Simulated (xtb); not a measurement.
# GFN1-xTB run of CH5BBr2N− (SMILES CN[BH-](Br)Br)

Aim: a structure relaxation of CH5BBr2N−. 

The calculation is run with xtb 6.7.1 later snapshot.

4 further runs of the same task are left out: 4 set aside as unsound or not needed.

## 1. The molecule

The species is CH5BBr2N− (10 atoms), meant as a singlet with charge -1. SMILES: `CN[BH-](Br)Br`. All atoms were displaced at random from a relaxed shape. The run starts from this shape.

Bond lengths: C1–N2 1.426 Å, N2–B3 1.475 Å, B3–Br4 2.033 Å, B3–Br5 2.052 Å, C1–H6 1.164 Å, C1–H7 1.061 Å, C1–H8 1.138 Å, N2–H9 1.042 Å, B3–H10 1.239 Å. Some angles: C1–N2–B3 115.7°, N2–B3–Br4 109.1°, N2–B3–Br5 119.7°, Br4–B3–Br5 109.1°, C1–N2–H9 112.1°, B3–N2–H9 109.5°, N2–C1–H6 108.9°, N2–C1–H7 105.2°, N2–C1–H8 115.0°, N2–B3–H10 107.4°.

## 2. A structure relaxation at GFN1-xTB

Contents of geom.xyz:

```xyz
10
start
C     -0.90016    -0.70576     0.47796
N      0.44671    -0.24579     0.56688
B      0.91670     0.57944    -0.56165
Br     1.17365    -0.60892    -2.19082
Br    -0.14080     2.25074    -1.10995
H     -1.13965    -1.35409     1.41399
H     -0.92466    -1.32970    -0.37983
H     -1.68981     0.11285     0.49947
H      0.63216     0.25203     1.46271
H      2.10288     0.86420    -0.34442
```

Run with:

```
$ xtb --opt vtight --gfn 1 --chrg -1 -P 1 -- geom.xyz | tee run.log
```

The log of the run:

```text
* xtb version 6.7.1
[...]
          :  # basis functions                  42          :
[...]
          :  # electrons                        32          :
[...]
          :  Hamiltonian                  GFN1-xTB          :
[...]
          :  net charge                         -1          :
          :  unpaired electrons                  0          :
[...]
   *** convergence criteria satisfied after 9 iterations ***
[...]
   *** GEOMETRY OPTIMIZATION CONVERGED AFTER 17 ITERATIONS ***
[...]
   *** convergence criteria satisfied after 3 iterations ***
[...]
         ::                     SUMMARY                     ::
         :::::::::::::::::::::::::::::::::::::::::::::::::::::
         :: total energy             -17.459598457837 Eh    ::
         :: gradient norm              0.000027882167 Eh/a0 ::
         :: HOMO-LUMO gap              5.553480116606 eV    ::
         ::.................................................::
         :: SCC energy               -17.560454597367 Eh    ::
         :: -> electrostatic           0.153295215687 Eh    ::
         :: repulsion energy           0.105162764367 Eh    ::
         :: dispersion energy         -0.004306624645 Eh    ::
         :: halogen bond corr.        -0.000000000192 Eh    ::
         :: add. restraining           0.000000000000 Eh    ::
         :: total charge              -1.000000000000 e     ::
         :::::::::::::::::::::::::::::::::::::::::::::::::::::
[...]
        16        2.0000           -0.1573719              -4.2823 (HOMO)
        17                          0.0467147               1.2712 (LUMO)
[...]
     #   Z sym  total        # sym  WBO       # sym  WBO       # sym  WBO
 ---------------------------------------------------------------------------
     1   6      3.992 --     2      1.012     6      0.990     7      0.985
                             8      0.978
     2   7      2.976 --     1      1.012     9      0.965     3      0.911
     3   5      3.547 --    10      0.942     2      0.911     4      0.855
                             5      0.811
     4  35      0.971 --     3      0.855
     5  35      0.961 --     3      0.811
     6   1      1.024 --     1      0.990
     7   1      1.053 --     1      0.985
     8   1      1.043 --     1      0.978
     9   1      1.008 --     2      0.965
    10   1      0.991 --     3      0.942
 ---------------------------------------------------------------------------
[...]
          | TOTAL ENERGY              -17.459598457837 Eh   |
          | GRADIENT NORM               0.000027882167 Eh/α |
          | HOMO-LUMO GAP               5.553480116606 eV   |
           -------------------------------------------------
[...]
```

Standard error:

```text
normal termination of xtb
```

It also wrote xtbopt.xyz:

```text
10
 energy: -17.459598457837 gnorm: 0.000027882167 xtb: 6.7.1
C           -0.87246124876036       -0.72768910420527        0.48915894672597
N            0.49108080304804       -0.23366043721960        0.63578603614883
B            1.03258720671062        0.53881047410140       -0.57587026507213
Br           1.00721708399264       -0.69283934637954       -2.23783403831498
Br          -0.18310836782248        2.21784945453644       -0.89314299513921
H           -1.17073424570777       -1.30042727880879        1.37697265714064
H           -0.91567044952053       -1.38501365624810       -0.38483637135115
H           -1.59391673560993        0.09540559207298        0.34071292275831
H            0.51504356258526        0.38509701734395        1.44342003393926
H            2.16698239108446        0.91746728480651       -0.36002692683557
```

Run time: 0.12 s. Hardware: 1 thread of Arm Neoverse V2, shared host.

The path in brief:

| step | energy from the first frame kept (eV) |
| --- | --- |
| 0 | 0.0000 |
| 1 | -0.3232 |
| 2 | -0.3886 |
| 3 | -0.4092 |
| 4 | -0.4149 |
| 5 | -0.4172 |
| 6 | -0.4205 |
| 7 | -0.4212 |
| 8 | -0.4219 |
| 9 | -0.4221 |
| 10 | -0.4223 |
| 11 | -0.4223 |
| 12 | -0.4223 |
| 13 | -0.4224 |
| 14 | -0.4224 |
| 15 | -0.4224 |
| 16 | -0.4224 |

After the run. Bond lengths: C1–N2 1.458 Å, N2–B3 1.536 Å, B3–Br4 2.069 Å, B3–Br5 2.097 Å, C1–H6 1.098 Å, C1–H7 1.094 Å, C1–H8 1.105 Å, N2–H9 1.018 Å, B3–H10 1.215 Å. Some angles: C1–N2–B3 114.9°, N2–B3–Br4 109.3°, N2–B3–Br5 108.5°, Br4–B3–Br5 110.4°, C1–N2–H9 107.9°, B3–N2–H9 108.2°, N2–C1–H6 110.5°, N2–C1–H7 108.7°, N2–C1–H8 111.8°, N2–B3–H10 110.2°.

## 3. Results

At GFN1-xTB:

```
               quantity          value
total energy at the end   -17.45960 Eh
            HOMO energy       -4.28 eV
            LUMO energy        1.27 eV
          HOMO–LUMO gap        5.55 eV
      dispersion energy  -11.31 kJ/mol
```

In words: At the final geometry: Bond lengths: C1–N2 1.458 Å, N2–B3 1.536 Å, B3–Br4 2.069 Å, B3–Br5 2.097 Å, C1–H6 1.098 Å, C1–H7 1.094 Å, C1–H8 1.105 Å, N2–H9 1.018 Å, B3–H10 1.215 Å. Some angles: C1–N2–B3 114.9°, N2–B3–Br4 109.3°, N2–B3–Br5 108.5°, Br4–B3–Br5 110.4°, C1–N2–H9 107.9°, B3–N2–H9 108.2°, N2–C1–H6 110.5°, N2–C1–H7 108.7°, N2–C1–H8 111.8°, N2–B3–H10 110.2°. The optimisation took 17 steps and changed the energy by -0.422 eV. Mulliken charges run from -0.50 on N2 to +0.18 on B3.
